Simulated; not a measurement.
# CH4BrFSi: the cost of one run

All numbers are computed with an electronic-structure code, driven from Python. Level of theory: Hartree-Fock/def2-SVP.

### Step 1. The structure

Bond lengths: F1–C2 1.309 Å, C2–Si3 1.810 Å, C2–Br4 1.910 Å, C2–H5 1.102 Å, Si3–H6 1.521 Å, Si3–H7 1.523 Å, Si3–H8 1.436 Å. Angles: F1–C2–Si3 108.4°, F1–C2–Br4 112.1°, F1–C2–H5 109.0°, Si3–C2–Br4 109.8°, Si3–C2–H5 113.9°, Br4–C2–H5 103.7°, C2–Si3–H6 111.0°, C2–Si3–H7 112.1°, C2–Si3–H8 115.6°, H6–Si3–H7 103.3°, H6–Si3–H8 106.6°, H7–Si3–H8 107.4°.

No structure file is read: the coordinates are typed or built in the script.

### Step 2. The code

The input, ch4brfsi_scan.py:

```python
"""Stretching a bond of CH4BrFSi, the rest held rigid."""

import warnings

import dft as az
import numpy as np


def main() -> None:
    warnings.simplefilter("ignore", az.DeckWarning)

    geometry_ang = [
        ("F", (-1.1984, 1.4054, 0.0907)),
        ("C", (-0.3467, 0.6559, -0.563)),
        ("Si", (0.3795, -0.528, 0.5974)),
        ("Br", (-1.174, -0.279, -2.0083)),
        ("H", (0.3931, 1.3033, -1.0604)),
        ("H", (1.1384, 0.1896, 1.7035)),
        ("H", (1.4488, -1.3906, -0.0589)),
        ("H", (-0.5486, -1.4137, 1.2431)),
    ]
    system = az.Crystal.molecule()
    for symbol, xyz in geometry_ang:
        system = system.atom(symbol, xyz)

    symbols = [site.symbol for site in system.cartesian_sites]
    start = np.array([site.position_ang for site in system.cartesian_sites])
    axis = (start[5] - start[2]) / np.linalg.norm(start[5] - start[2])
    moving = [5]
    lengths, energies = [1.339, 1.4, 1.46, 1.521, 1.582, 1.643, 1.704, 1.795], []
    for length in lengths:
        xyz = start.copy()
        xyz[moving] += (length - np.linalg.norm(start[5] - start[2])) * axis
        point = az.Crystal.molecule()
        for symbol, place in zip(symbols, xyz):
            point = point.atom(symbol, place.tolist())
        calculation = (
            point.calculation()
            .basis(gaussian="def2-SVP")
            .functional("hf")
        )
        report = calculation.run(threads=1).report
        energies.append(report["free_energy_ev"])
        print(f"r = {length:6.3f} A  E = {energies[-1]:.5f} eV  <S^2> = {abs(report['mean_field']['state']['spin_squared']):.3f}")

    # quartic fit about the minimum
    fit = np.polynomial.Polynomial.fit(lengths, np.array(energies) - min(energies), 4).convert()
    roots = [r.real for r in fit.deriv().roots() if abs(r.imag) < 1e-9 and fit.deriv(2)(r.real) > 0]
    r_e = min(roots, key=lambda r: abs(r - lengths[int(np.argmin(energies))]))
    print(f"minimum of the fit at {r_e:.4f} A, force constant {fit.deriv(2)(r_e):.2f} eV/A^2")


if __name__ == "__main__":
    main()
```

### Step 3. The input behind the calls

The package turns the script's settings into the engine's input (first run):

```yaml
crystal:
  periodic: [false, false, false]
  atoms:
    - { symbol: F, position_ang: [-1.1984, 1.4054, 0.0907] }
    - { symbol: C, position_ang: [-0.3467, 0.6559, -0.563] }
    - { symbol: Si, position_ang: [0.3795, -0.528, 0.5974] }
    - { symbol: Br, position_ang: [-1.174, -0.279, -2.0083] }
    - { symbol: H, position_ang: [0.3931, 1.3033, -1.0604] }
    - { symbol: H, position_ang: [1.0474622323631984, 0.10361114500438942, 1.5709578142270835] }
    - { symbol: H, position_ang: [1.4488, -1.3906, -0.0589] }
    - { symbol: H, position_ang: [-0.5486, -1.4137, 1.2431] }
basis:
  gaussian:
    orbitals: def2-SVP
hamiltonian:
  xc: hf
```

### Step 4. The run

Started as:

```console
> python ch4brfsi_scan.py
```

**Question.** How long does this script take on 1 thread of Arm Neoverse V2, shared host, and how much memory does it need?

About 9.1 s, with a peak of 0.25 GiB.
